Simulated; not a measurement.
# PbS2: the cost of one run

Computed with an electronic-structure code (reference: DFT, HSE06, plane waves, PAW, unless a step's input says otherwise).

3 further runs of the same task are left out: 1 for a known fault of the program, 2 that didn't finish.

**1. Starting point**

The structure is trigonal, space group R3m (No. 160). Conventional cell: a = 3.831 Å, b = 3.831 Å, c = 16.217 Å, α = 90.00°, β = 90.00°, γ = 120.00°. Pb (site symmetry 3m) is surrounded by 6 S at 2.76 to 2.80 Å. S (site symmetry 3m) is surrounded by 3 Pb at 2.80 Å. Around S (site symmetry 3m) lie 3 Pb at 2.76 Å.

As a file:

```
Pb S
1.0
     1.91562    1.10599    5.40567
    -1.91562    1.10599    5.40567
     0.00000   -2.21197    5.40567
Pb S
1 2
Direct
  0.99876 0.99876 0.99876
  0.43780 0.43780 0.43780
  0.23010 0.23010 0.23010
```

**2. Reference**

Input file input.yaml:

```yaml
crystal:
  lattice:
    - [1.9156248514, 1.1059865236, 5.4056713782]
    - [-1.9156248514, 1.1059865236, 5.4056713782]
    - [0.0, -2.2119730472, 5.4056713782]
  atoms:
    - { symbol: Pb, position: [-0.0012367131, -0.0012367131, -0.0012367131] }
    - { symbol: S, position: [0.4378043362, 0.4378043362, 0.4378043362] }
    - { symbol: S, position: [0.2300990435, 0.2300990435, 0.2300990435] }
kpoints:
  mp_grid: { grid: [4, 4, 4] }
hamiltonian:
  xc: hse06
scf:
  occupations: { method: fermi_dirac, width: 0.02 }
  n_extra_bands: 4
output:
  forces: true
  stress: true
  eigenvalues: true
```

Launch:

```sh
$ dft run input.yaml --threads 4 --pin off --max-ram 3686MiB --backend cpu --events-out ev --progress --plain --runs-dir out
```

What time and memory should one allow on 4 threads of an x86-64 CPU, shared host?

About 57 s, with a peak of 1.1 GiB.
